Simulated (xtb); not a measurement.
# InSiH4SBrO (SMILES [SiH3][O][In]([SH])[Br]): GFN1-xTB (hess scc accuracy 0.05)

Aim: vibrational wavenumbers of InSiH4SBrO. 

Program for the calculation: xtb 6.7.1.

5 further runs of the same task are left out: 5 set aside as unsound or not needed.

## Step 1: The system as given

InSiH4SBrO has 9 atoms, charge 0, and is taken as a singlet. SMILES: `[SiH3][O][In]([SH])[Br]`. The shape was relaxed beforehand at GFN1-xTB. This is one conformer, not always the lowest.

Bond lengths: Si1–O2 1.596 Å, O2–In3 2.047 Å, In3–S4 2.376 Å, In3–Br5 2.527 Å, Si1–H6 1.453 Å, Si1–H7 1.452 Å, Si1–H8 1.454 Å, S4–H9 1.323 Å. Some angles: Si1–O2–In3 179.3°, O2–In3–S4 114.2°, O2–In3–Br5 115.4°, S4–In3–Br5 130.5°, O2–Si1–H6 109.7°, O2–Si1–H7 109.9°, O2–Si1–H8 109.5°, In3–S4–H9 93.9°, H6–Si1–H7 109.3°, H6–Si1–H8 109.1°.

## Step 2: The harmonic vibrations at GFN1-xTB (hess scc accuracy 0.05)

Input file detailed.inp:

```
$hess
   sccacc=0.05
$end
```

Input file input.xyz:

```xyz
9

Si    -0.79875    -0.05097     1.68479
O     -0.08185     0.23025     0.28705
In     0.83744     0.61667    -1.50101
S      1.07698    -1.28708    -2.90288
Br     1.53593     3.01860    -1.86193
H      0.18427    -0.49483     2.65836
H     -1.43807     1.16110     2.16624
H     -1.80293    -1.08824     1.51610
H      0.48698    -2.10550    -2.04671
```

Launch:

```bash
$ xtb input.xyz -I detailed.inp --hess --gfn 1 --uhf 0 --parallel 1 | tee out.txt
```

The log of the run:

```text
* xtb version 6.7.1
[...]
          :  # basis functions                  52          :
[...]
          :  # electrons                        30          :
[...]
          :  Hamiltonian                  GFN1-xTB          :
[...]
          :  net charge                          0          :
          :  unpaired electrons                  0          :
[...]
   *** convergence criteria satisfied after 14 iterations ***
[...]
         ::                     SUMMARY                     ::
         :::::::::::::::::::::::::::::::::::::::::::::::::::::
         :: total energy             -17.998628177996 Eh    ::
         :: gradient norm              0.000135957180 Eh/a0 ::
         :: HOMO-LUMO gap              3.135851809852 eV    ::
         ::.................................................::
         :: SCC energy               -18.076076338127 Eh    ::
         :: -> electrostatic           0.050570260350 Eh    ::
         :: repulsion energy           0.081061300138 Eh    ::
         :: dispersion energy         -0.003613139964 Eh    ::
         :: halogen bond corr.        -0.000000000044 Eh    ::
         :: add. restraining           0.000000000000 Eh    ::
         :: total charge              -0.000000000000 e     ::
         :::::::::::::::::::::::::::::::::::::::::::::::::::::
[...]
        15        2.0000           -0.4155433             -11.3075 (HOMO)
        16                         -0.3003029              -8.1717 (LUMO)
[...]
     #   Z sym  total        # sym  WBO       # sym  WBO       # sym  WBO
 ---------------------------------------------------------------------------
     1  14 Si   4.473 --     2 O    1.594     7 H    0.937     8 H    0.936
                             6 H    0.936
     2   8 O    2.427 --     1 Si   1.594     3 In   0.606     4 S    0.116
     3  49 In   2.482 --     5 Br   0.912     4 S    0.870     2 O    0.606
     4  16 S    2.236 --     9 H    0.954     3 In   0.870     5 Br   0.277
                             2 O    0.116
     5  35 Br   1.294 --     3 In   0.912     4 S    0.277
     6   1 H    0.988 --     1 Si   0.936
     7   1 H    0.988 --     1 Si   0.937
     8   1 H    0.989 --     1 Si   0.936
     9   1 H    0.977 --     4 S    0.954
 ---------------------------------------------------------------------------
[...]
 projected vibrational frequencies (cm⁻¹)
Molecule has no symmetry elements
It seems to be the C1 point group
eigval :       -0.00    -0.00    -0.00     0.00     0.00     0.00
eigval :      -10.90    39.38    41.18    54.58   111.60   141.66
eigval :      190.53   233.71   298.52   395.03   644.70   645.26
eigval :      684.77   875.37   876.44   895.13  1016.82  2174.83
eigval :     2179.26  2196.74  2640.61
 reduced masses (amu)
[...]
         ::                  THERMODYNAMIC                  ::
         :::::::::::::::::::::::::::::::::::::::::::::::::::::
         :: total free energy         -18.000527949587 Eh   ::
         ::.................................................::
         :: total energy              -17.998628177996 Eh   ::
         :: zero point energy           0.037241253696 Eh   ::
         :: G(RRHO) w/o ZPVE           -0.039141025287 Eh   ::
         :: G(RRHO) contrib.           -0.001899771591 Eh   ::
         :::::::::::::::::::::::::::::::::::::::::::::::::::::
imag cut-off (cm-1) :    5.00
 found            1  significant imaginary frequency
 writing imag mode distorted coords to xtbhess.xyz
 for further optimization.
[...]
          | TOTAL ENERGY              -17.998628177996 Eh   |
          | TOTAL ENTHALPY            -17.950360718098 Eh   |
          | TOTAL FREE ENERGY         -18.000527949587 Eh   |
          | GRADIENT NORM               0.000135955521 Eh/α |
[...]
```

Standard error:

```text
normal termination of xtb
```

It also wrote vibspectrum:

```text
$vibrational spectrum
#  mode     symmetry     wave number   IR intensity    selection rules
#                         cm**(-1)      (km*mol⁻¹)        IR
     1                      -0.00         0.00000          -
     2                      -0.00         0.00000          -
     3                      -0.00         0.00000          -
     4                       0.00         0.00000          -
     5                       0.00         0.00000          -
     6                       0.00         0.00000          -
     7        a            -10.90         0.01063         YES
     8        a             39.38         2.23415         YES
     9        a             41.18         6.83050         YES
    10        a             54.58         3.34582         YES
    11        a            111.60         7.53925         YES
    12        a            141.66        13.84008         YES
    13        a            190.53        51.61126         YES
    14        a            233.71        16.15138         YES
    15        a            298.52        52.48725         YES
    16        a            395.03        45.29632         YES
    17        a            644.70       192.00131         YES
    18        a            645.26       193.59214         YES
    19        a            684.77        43.93919         YES
    20        a            875.37       256.28627         YES
    21        a            876.44       261.26403         YES
    22        a            895.13       540.91202         YES
    23        a           1016.82       474.49957         YES
    24        a           2174.83       379.38076         YES
    25        a           2179.26       370.56875         YES
    26        a           2196.74        58.37448         YES
    27        a           2640.61       166.04337         YES
$end
```

Wall time 1.7 s (1 thread of Intel Xeon at 2.50GHz (Skylake/Cascade Lake), shared host).

## Step 3: What came out

At GFN1-xTB (hess scc accuracy 0.05):

| quantity | value |
| --- | --- |
| total energy | -17.99863 Eh |
| dipole moment | 3.38 D |
| HOMO energy | -11.31 eV |
| LUMO energy | -8.17 eV |
| HOMO–LUMO gap | 3.14 eV |
| dispersion energy | -9.49 kJ/mol |
| lowest harmonic wavenumber | 11i cm⁻¹ (imaginary) |
| highest harmonic wavenumber | 2641 cm⁻¹ |

What this shows: 1 mode is imaginary (lowest 11i cm⁻¹); so small a value may be numerical noise or a very soft motion. Mulliken charges run from -0.46 on O2 to +0.52 on In3.
